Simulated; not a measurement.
# SrGaGeH: a Sr atom hops into a vacancy

One Sr atom is taken out of a 2×2×1 supercell of SrGaGeH. How high is the barrier for its neighbour Sr14, 4.29 Å away, to move into the hole? The program relaxes both ends, then the band.

Program: an electronic-structure code. Level of theory: DFT PBE, plane waves, PAW, scalar-relativistic, no spin polarisation. These are calculated values, not measurements.

## 1. The system as given

The cell holds 15 atoms (Ga4Ge4H4Sr3): a = 8.590 Å, b = 8.590 Å, c = 5.074 Å, α = 90.00°, β = 90.00°, γ = 60.00°.

The empty site lies at (2.14, 3.73, 0.02) Å, and Sr14 starts at (0.00, 7.44, -0.01) Å. All atoms were shaken by about 0.02 Å to break the symmetry.

As a file:

```xyz
15
Lattice="4.2951 7.4392 0.0000 -4.2951 7.4392 0.0000 0.0000 0.0000 5.0737" Properties=species:S:1:pos:R:3 pbc="T T T"
H     0.0153    4.9528    4.5843
Ge   -0.0151    2.4646    2.2029
Sr   -0.0065   -0.0060   -0.0119
Ga   -0.0002    4.9671    2.8128
H    -2.1837    8.6727    4.6009
Ge   -2.1784    6.1763    2.1619
Sr   -2.1382    3.7335   -0.0245
Ga   -2.1386    8.6652    2.8509
H     2.1122    8.6651    4.5884
Ge    2.1805    6.2052    2.2041
Ga    2.1790    8.6953    2.7979
H    -0.0073   12.4077    4.6179
Ge    0.0104    9.9409    2.2175
Sr    0.0040    7.4443   -0.0068
Ga   -0.0232   12.4039    2.8405
```

## 2. Relaxing the ends and the band

crystal.atoms is the first end and neb.final_atoms the second, which differs in Sr14 alone.

File input.yaml:

```yaml
crystal:
  lattice:
    - [4.29505014, 7.43924507, 0.0]
    - [-4.295052, 7.43924614, 0.0]
    - [0.0, 0.0, 5.073682]
  atoms:
    - { symbol: H, position: [0.33466349, 0.33109978, 0.90355196] }
    - { symbol: Ge, position: [0.16389819, 0.16740331, 0.43417637] }
    - { symbol: Sr, position: [-0.00116196, 0.00035829, -0.00235508] }
    - { symbol: Ga, position: [0.33382165, 0.33386878, 0.55439401] }
    - { symbol: H, position: [0.32869719, 0.83711003, 0.90681907] }
    - { symbol: Ge, position: [0.16152579, 0.66870355, 0.42610052] }
    - { symbol: Sr, position: [0.00201629, 0.4998438, -0.00483188] }
    - { symbol: Ga, position: [0.3334362, 0.83136013, 0.56190667] }
    - { symbol: H, position: [0.82827876, 0.33649865, 0.9043479] }
    - { symbol: Ge, position: [0.67090104, 0.1632181, 0.43441549] }
    - { symbol: Ga, position: [0.83808776, 0.33075081, 0.55144898] }
    - { symbol: H, position: [0.83308497, 0.83478858, 0.91016393] }
    - { symbol: Ge, position: [0.66934794, 0.66692663, 0.43706137] }
    - { symbol: Sr, position: [0.50080965, 0.49987393, -0.00133763] }
    - { symbol: Ga, position: [0.83097845, 0.83638535, 0.55985895] }
kpoints:
  mp_grid: { grid: [2, 2, 3] }
magnetization:
  spin_polarized: false
scf:
  occupations: { method: fermi_dirac, width: 0.05 }
hamiltonian:
  pseudopotentials: { kind: paw }
  xc: pbe
basis:
  ecutwfc: 420
neb:
  images: 3
  relax_end_points: true
  climbing: true
  f_tol: 0.05
  max_iterations: 40
  order_check: false
  final_atoms:
    - { symbol: H, position: [0.33466349, 0.33109978, 0.90355196] }
    - { symbol: Ge, position: [0.16389819, 0.16740331, 0.43417637] }
    - { symbol: Sr, position: [-0.00116196, 0.00035829, -0.00235508] }
    - { symbol: Ga, position: [0.33382165, 0.33386878, 0.55439401] }
    - { symbol: H, position: [0.32869719, 0.83711003, 0.90681907] }
    - { symbol: Ge, position: [0.16152579, 0.66870355, 0.42610052] }
    - { symbol: Sr, position: [0.00201629, 0.4998438, -0.00483188] }
    - { symbol: Ga, position: [0.3334362, 0.83136013, 0.56190667] }
    - { symbol: H, position: [0.82827876, 0.33649865, 0.9043479] }
    - { symbol: Ge, position: [0.67090104, 0.1632181, 0.43441549] }
    - { symbol: Ga, position: [0.83808776, 0.33075081, 0.55144898] }
    - { symbol: H, position: [0.83308497, 0.83478858, 0.91016393] }
    - { symbol: Ge, position: [0.66934794, 0.66692663, 0.43706137] }
    - { symbol: Sr, position: [0.49904358, 0.00195259, 0.00419257] }
    - { symbol: Ga, position: [0.83097845, 0.83638535, 0.55985895] }
```

On the command line:

```sh
> dft run input.yaml --threads 4 --pin off --max-ram 8192MiB --backend cpu --events-out ev --progress --plain --runs-dir out
```

Log (excerpt; [...] marks lines left out):

```text
Warning: neb: disabling space-group detection — the band's intermediate images generally break the endpoint symmetry, so no spatial operation reduces the k-mesh or symmetrises the density, except that a semilocal band can use its path's symmetry ahead of convergence; time reversal is [...]
Warning: RAYON_NUM_THREADS=4 ignored (pool sized by the plan → 4); use --threads N
[...]
Pseudopotentials: kind: paw
Pseudopotential: H, paw, valence charge 1, recommended cutoff 420 eV (normal), H.paw
Pseudopotential: Ge, paw, valence charge 14, recommended cutoff 420 eV (normal), Ge.paw
Pseudopotential: Sr, paw, valence charge 10, recommended cutoff 420 eV (normal), Sr.paw
Pseudopotential: Ga, paw, valence charge 13, recommended cutoff 420 eV (normal), Ga.paw
Functional definition: PBE
[...]
parallel-image band execution: 3 concurrent image workers
NEB image 0
Crystal: 15 atoms, lattice volume = 324.228 Å³
Basis set: ecut = 420 eV, 6371 PW (Γ), exchange–correlation on 120×120×72 points (8 copies of the dense FFT grid, shifted against one another)
Bands: 86, of which v1, the nominal top of the filled ones, is band 71 counted from 1 (70 counted from 0)
Symmetry: 1 space group operations
k-points: 8 of 12 (time reversal used)
[...]
SCF iter   1: F=—  HF=-43011.537231 eV  |F-HF|=—  |Δ(HF+E_count)|=         —  Δρ=2.80e-3  dr2=6.07e-2  ethr=1.77e-3  ⟨swp⟩=8.8  Hψ=3047  notcnv=0  defer=17
[...]
NSCF: frozen V_eff on 8 k-points
NEB image 4
[...]
NSCF: frozen V_eff on 8 k-points
NEB end point (image 0): max|allowed force component| = 6.038e-1 eV/Å (the criterion of neb.relax_end_points is 1.000e-2)
NEB end point (image 4): max|allowed force component| = 6.942e-1 eV/Å (the criterion of neb.relax_end_points is 1.000e-2)
NEB image 0, for its relaxation
[...]
NEB image 0, for its relaxation
[...]
NEB image 0, for its relaxation
[...]
SCF iter   4: F=—  HF=-43011.680512 eV  |F-HF|=—  |Δ(HF+E_count)|=   1.05e-3  Δρ=5.31e-4  dr2=2.28e-3  ethr=5.03e-6  ⟨swp⟩=2.0  Hψ=1010  notcnv=0  defer=63
```

## 3. More of the same log

Output, continued (excerpt; [...] marks lines left out):

```text
SCF iter   5: F=—  HF=-43011.680228 eV  |F-HF|=—  |Δ(HF+E_count)|=   2.84e-4  Δρ=3.65e-4  dr2=4.58e-4  ethr=1.61e-6  ⟨swp⟩=2.0  Hψ=1165  notcnv=0  defer=63
[...]
NEB image 0, for its relaxation
[...]
NEB image 0, for its relaxation
[...]
NEB image 0, for its relaxation
[...]
NEB image 0
[...]
NSCF: frozen V_eff on 8 k-points
NEB end point (image 0): relaxed in 49 SCF iterations, 0.162986 eV lower, largest move of an atom 0.111 Å; not tested for a saddle point
NEB image 4, for its relaxation
[...]
NEB image 4, for its relaxation
[...]
NEB image 4, for its relaxation
[...]
NEB image 4, for its relaxation
[...]
NEB image 4, for its relaxation
[...]
SCF iter   3: F=—  HF=-43011.684787 eV  |F-HF|=—  |Δ(HF+E_count)|=   2.36e-4  Δρ=3.14e-5  dr2=9.16e-6  ethr=1.69e-8  ⟨swp⟩=2.0  Hψ=1173  notcnv=0  defer=62
```

## 4. The log goes on

The log, continued (excerpt; [...] marks lines left out):

```text
SCF iter   4: F=—  HF=-43011.684786 eV  |F-HF|=—  |Δ(HF+E_count)|=   1.07e-6  Δρ=1.80e-5  dr2=2.62e-6  ethr=6.45e-9  ⟨swp⟩=2.0  Hψ=995  notcnv=0  defer=62
[...]
NEB image 4
[...]
NSCF: frozen V_eff on 8 k-points
NEB end point (image 4): relaxed in 41 SCF iterations, 0.165127 eV lower, largest move of an atom 0.134 Å; not tested for a saddle point
NEB image 1
[...]
NEB image 2
[...]
NEB image 3
[...]
SCF iter  11: F=-43009.254510 eV  HF=-43009.254510 eV  |F-HF|=6.37e-8  |Δ(HF+E_count)|=   5.02e-9  Δρ=3.66e-6  dr2=7.74e-8  ethr=7.04e-11  ⟨swp⟩=4.5  Hψ=2268  notcnv=0
[...]
NEB iter   1: max|band force component| = 1.082e1 eV/Å  barrier→ = 7.4977 eV  barrier← = 7.4978 eV  Δτ_max = 0.1999 Å  (58 SCF iters)
[...]
NEB iter   6: max|band force component| = 1.239e-1 eV/Å  barrier→ = 2.1625 eV  barrier← = 2.1625 eV  CI = image 2  Δτ_max = 0.0333 Å  (25 SCF iters)
[...]
    - { symbol: H, position: [0.290549256372419, 0.7624481344725534, 0.827795627715446] }
    - { symbol: Ge, position: [0.1913259843234259, 0.6622984220461285, 0.3162270830120486] }
    - { symbol: Sr, position: [-0.049844449987004186, 0.5139202429072446, 0.05503888654548959] }
    - { symbol: Ga, position: [0.34205901967847074, 0.8295965826829351, 0.546849181745486] }
    - { symbol: H, position: [0.8330647561919855, 0.32495876704846377, 0.9443867557104513] }
    - { symbol: Ge, position: [0.7010002568330265, 0.14136545802641315, 0.4995301167087134] }
    - { symbol: Ga, position: [0.822377665864186, 0.3420982552874513, 0.6023698354285297] }
    - { symbol: H, position: [0.977201527836414, 0.7593162346767324, 0.857015115740929] }
    - { symbol: Ge, position: [0.6714696309703595, 0.6755638081906159, 0.5544552874249203] }
    - { symbol: Sr, position: [0.5005028314740847, 0.25912696304297983, 0.01497789044175016] }
    - { symbol: Ga, position: [0.8651574313092668, 0.8141535505164291, 0.5606025269220525] }
```

Wall time 8.1 min (4 threads of Arm Neoverse V2, shared host); peak memory 1.6 GiB.

## 5. Images and barrier

Images 0 and 4 are the ends. Energies count from image 0; the path length is the program's own measure over all atoms.

```tsv
image	path (Å)	energy (eV)	Sr14 x y z (Å)	band force (eV/Å)
0	0.000	0.0000	-0.02 7.43 0.01	-
1	1.703	0.3641	0.33 7.06 0.07	0.021
2*	3.405	1.8905	1.04 5.65 0.08	0.050
3	5.282	0.4460	1.78 4.12 0.06	0.025
4	7.159	0.0000	2.13 3.71 0.01	-
```

The star marks the climbing image.

image, energy (eV) and a bar:
```
        0      0.000 
        1      0.364 ######
        2      1.890 ##############################
        3      0.446 #######
        4      0.000
```

The top of the band by iteration:

```tsv
iteration	highest image above image 0 (eV)	largest band force (eV/Å)
1	7.4977	10.824
3	2.7069	2.083
5	2.1878	0.200
7	2.1533	0.086
9	2.1345	0.092
11	2.1112	0.071
13	2.0719	0.092
15	2.0543	0.090
17	2.0312	0.102
19	1.9802	0.131
21	1.9105	0.122
23	1.8905	0.050
```

The band as a trajectory file:

```xyz
15
Lattice="4.295 7.439 0.000 -4.295 7.439 0.000 0.000 0.000 5.074" Properties=species:S:1:pos:R:3 pbc="T T T" image=0 dE=0.0000
H    -0.078    5.003    4.549
Ge   -0.014    2.473    2.149
Sr    0.010   -0.007    0.005
Ga    0.065    4.921    2.865
H    -2.150    8.592    4.549
Ge   -2.150    6.199    2.186
Sr   -2.150    3.734    0.005
Ga   -2.150    8.757    2.865
H     2.145    8.679    4.665
Ge    2.145    6.213    2.149
Ga    2.145    8.679    2.884
H     0.072   12.442    4.549
Ge    0.009    9.912    2.149
Sr   -0.016    7.432    0.005
Ga   -0.070   12.360    2.865
15
Lattice="4.295 7.439 0.000 -4.295 7.439 0.000 0.000 0.000 5.074" Properties=species:S:1:pos:R:3 pbc="T T T" image=1 dE=0.3641
H    -0.778    5.172    4.231
Ge   -0.015    2.393    2.294
Sr   -0.036    0.083    0.050
Ga   -0.036    4.853    2.712
H    -2.035    7.856    4.293
Ge   -2.103    6.224    1.815
Sr   -2.241    3.518    0.182
Ga   -2.122    8.679    2.785
H     2.177    8.614    4.790
Ge    2.190    6.167    2.447
Ga    2.148    8.642    2.964
H     0.793   12.831    4.320
Ge    0.006    9.929    2.684
Sr    0.329    7.065    0.067
Ga    0.066   12.435    2.810
15
Lattice="4.295 7.439 0.000 -4.295 7.439 0.000 0.000 0.000 5.074" Properties=species:S:1:pos:R:3 pbc="T T T" image=2 dE=1.8905
H    -1.017    5.176    4.189
Ge   -0.029    2.385    2.279
Sr    0.025    0.196   -0.006
Ga   -0.361    4.793    2.667
H    -2.027    7.834    4.200
Ge   -2.023    6.350    1.604
Sr   -2.421    3.452    0.279
Ga   -2.094    8.716    2.775
H     2.182    8.615    4.792
Ge    2.404    6.267    2.534
Ga    2.063    8.663    3.056
H     0.936   12.918    4.348
Ge   -0.018   10.021    2.813
Sr    1.037    5.651    0.076
Ga    0.219   12.493    2.844
15
Lattice="4.295 7.439 0.000 -4.295 7.439 0.000 0.000 0.000 5.074" Properties=species:S:1:pos:R:3 pbc="T T T" image=3 dE=0.4460
H    -0.541    5.131    4.398
Ge   -0.049    2.492    2.302
Sr   -0.113    0.116    0.055
Ga   -0.153    5.043    2.741
H    -2.140    7.982    4.326
Ge   -2.066    6.345    1.730
Sr   -2.315    3.550    0.219
Ga   -2.162    8.676    2.789
H     2.156    8.680    4.695
Ge    2.150    6.266    2.339
Ga    2.023    8.671    3.001
H     0.892   12.944    4.207
Ge   -0.087   10.059    2.839
Sr    1.780    4.125    0.056
Ga    0.033   12.521    2.763
15
Lattice="4.295 7.439 0.000 -4.295 7.439 0.000 0.000 0.000 5.074" Properties=species:S:1:pos:R:3 pbc="T T T" image=4 dE=0.0000
H    -0.004    4.883    4.550
Ge   -0.004    2.479    2.189
Sr   -0.004    0.019    0.008
Ga   -0.004    5.035    2.865
H    -2.217    8.718    4.551
Ge   -2.163    6.193    2.149
Sr   -2.136    3.712    0.008
Ga   -2.085    8.641    2.866
H     2.209    8.718    4.552
Ge    2.155    6.192    2.149
Ga    2.077    8.641    2.867
H    -0.004   12.399    4.668
Ge   -0.004    9.931    2.148
Sr    2.128    3.712    0.009
Ga   -0.004   12.398    2.887
```

## 6. Outcome

```
                    quantity                                                                   value
      relaxation of the ends  0.163 eV lower, moves up to 0.11 Å; 0.165 eV lower, moves up to 0.13 Å
            barrier forwards                                                                 1.89 eV
           barrier backwards                                                                 1.89 eV
second end relative to first                                                                0.000 eV
               highest image                                                   2 of 0 to 4, climbing
             band iterations                                                                      23
```

What this shows: Along this path the system climbs 1.89 eV from the first end (73 kT at 300 K); with a typical attempt rate of 10^13 per second that is roughly 10^-19 events a second. Both ends agree in energy to 1 meV. The input switches the test of curvatures off, so the top was not shown to be a first-order saddle. The cell of 15 atoms is small, so the barrier is not converged with size.
